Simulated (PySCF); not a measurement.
# From one method to the next for RaI, part 3 of 3

PySCF 2.14.0; each run moves one setting of the base script, with the edits that it forces. The steps go on from the part before.

**5. MP2 (UHF)**

Edit 3 changes step after the SCF: analyze → mp2; SCF type: UKS → UHF; functional: b3lyp5 → none (Hartree–Fock).

The input, input.py:

```python
from pyscf import gto, scf, mp

mol = gto.M(
    atom='Ra 0 0 0; I 0 0 2.957',
    basis='crenbl',
    ecp={'Ra': 'crenbl', 'I': 'crenbl'},
    charge=0,
    spin=1,
    verbose=4,
)
mf = scf.UHF(mol)
mf.kernel()
mp.MP2(mf).kernel()
mf.dip_moment()
print('orbital energies (hartree):', [e[max(0, n-3):n+3].round(4) for e, n in zip(mf.mo_energy, mol.nelec)])
```

Launch:

```sh
$ OMP_NUM_THREADS=1 python input.py
```

Standard output:

```text
PySCF version 2.14.0

[INPUT] verbose = 4
[INPUT] num. atoms = 2
[INPUT] num. electrons = 27
[INPUT] charge = 0
[INPUT] spin (= nelec alpha-beta = 2S) = 1
[INPUT] symmetry False subgroup None
[INPUT] Mole.unit = angstrom
[INPUT] Symbol           X                Y                Z      unit          X                Y                Z       unit  Magmom
[INPUT]  1 Ra     0.000000000000   0.000000000000   0.000000000000 AA    0.000000000000   0.000000000000   0.000000000000 Bohr   0.0
[INPUT]  2 I      0.000000000000   0.000000000000   2.957000000000 AA    0.000000000000   0.000000000000   5.587920150339 Bohr   0.0

nuclear repulsion = 30.4227682977342
number of shells = 24
number of NR pGTOs = 72
number of NR cGTOs = 72
basis = crenbl
ecp = {'Ra': 'crenbl', 'I': 'crenbl'}

******** <class 'pyscf.scf.uhf.UHF'> ********
method = UHF
initial guess = minao
damping factor = 0
level_shift factor = 0
DIIS = <class 'pyscf.scf.diis.CDIIS'>
diis_start_cycle = 1
diis_space = 8
diis_damp = 0
SCF conv_tol = 1e-09
SCF conv_tol_grad = None
SCF max_cycles = 50
direct_scf = True
direct_scf_tol = 1e-13
number electrons alpha = 14  beta = 13
Set gradient conv threshold to 3.16228e-05
init E= -110.557706242569
[... the frontier-level lines of each cycle are left out ...]

cycle= 1 E= -132.702497690558  delta_E= -22.1  |g|= 1.33  |ddm|= 28.1
cycle= 2 E= -133.149741749015  delta_E= -0.447  |g|= 0.566  |ddm|= 14.6
cycle= 3 E= -133.258470673564  delta_E= -0.109  |g|= 0.0361  |ddm|=  4.7
cycle= 4 E= -133.260583908694  delta_E= -0.00211  |g|= 0.0106  |ddm|= 1.25
cycle= 5 E= -133.260971662029  delta_E= -0.000388  |g|= 0.00469  |ddm|= 0.513
cycle= 6 E= -133.26113157876  delta_E= -0.00016  |g|= 0.00237  |ddm|= 0.297
cycle= 7 E= -133.261186034566  delta_E= -5.45e-05  |g|= 0.00121  |ddm|= 0.0874
cycle= 8 E= -133.261203177794  delta_E= -1.71e-05  |g|= 0.000582  |ddm|= 0.04
cycle= 9 E= -133.261206668335  delta_E= -3.49e-06  |g|= 0.000158  |ddm|= 0.0225
cycle= 10 E= -133.261206828749  delta_E= -1.6e-07  |g|= 3.65e-05  |ddm|= 0.0063
cycle= 11 E= -133.26120683163  delta_E= -2.88e-09  |g|= 8.61e-06  |ddm|= 0.00121
cycle= 12 E= -133.261206831814  delta_E= -1.84e-10  |g|= 2.44e-06  |ddm|= 0.000366
Extra cycle  E= -133.261206831827  delta_E= -1.22e-11  |g|= 1.2e-06  |ddm|= 5.08e-05
converged SCF energy = -133.261206831827  <S^2> = 0.75113122  2S+1 = 2.0011309

******** <class 'pyscf.mp.ump2.UMP2'> ********
nocc = (np.int64(14), np.int64(13)), nmo = (72, 72)
E(UMP2) = -133.623379784457  E_corr = -0.362172952630357
E(SCS-UMP2) = -133.596377522664  E_corr = -0.335170690837356
E_corr(same-spin) = -0.114734829598929
E_corr(oppo-spin) = -0.247438123031428
Dipole moment(X, Y, Z, Debye): -0.00000,  0.00000, -5.35999
orbital energies (hartree): [array([-3.431e-01, -3.431e-01, -1.772e-01,  2.000e-04,  2.000e-04,
        1.400e-02]), array([-0.3507, -0.3434, -0.3434, -0.006 ,  0.0253,  0.0253])]
```

It took 2.1 s on 1 thread of Arm Neoverse V1, shared host.

This run: E(SCF) = -133.261207 Eh, 12 cycles, E(MP2) − E(SCF) = -0.36217 Eh, ⟨S²⟩ = 0.751, μ = 5.36 D (of the SCF density).

**6. Side by side**

The summary covers parts 1 to 3.

| run | E(SCF) (hartree) | from base (eV) | cycles | gap, α spin (eV) | SCF dipole (D) | after the SCF |
| --- | --- | --- | --- | --- | --- | --- |
| base | -135.509181 | 0 | 13 | 2.39 | 5.33 | n/a |
| tpss | -135.730954 | not comparable | 13 | 1.62 | 5.08 | n/a |
| CASSCF (ROHF) | -133.260897 | not comparable | 11 | n/a | 5.32 | n/a |
| MP2 (UHF) | -133.261207 | not comparable | 12 | 4.83 | 5.36 | MP2 correlation -9.855 eV |

Wall time on 1 thread of Arm Neoverse V1, shared host, start-up included: base 6.4 s; tpss 12 s; CASSCF (ROHF) 2.7 s; MP2 (UHF) 2.1 s.

What this shows: The α-spin gap between the frontier levels is 1.6 eV with tpss (0 % exact exchange) and 2.4 eV with b3lyp5 (20 %): exact exchange opens it. Total energies of different functionals can't be compared with each other; differences within one functional can.
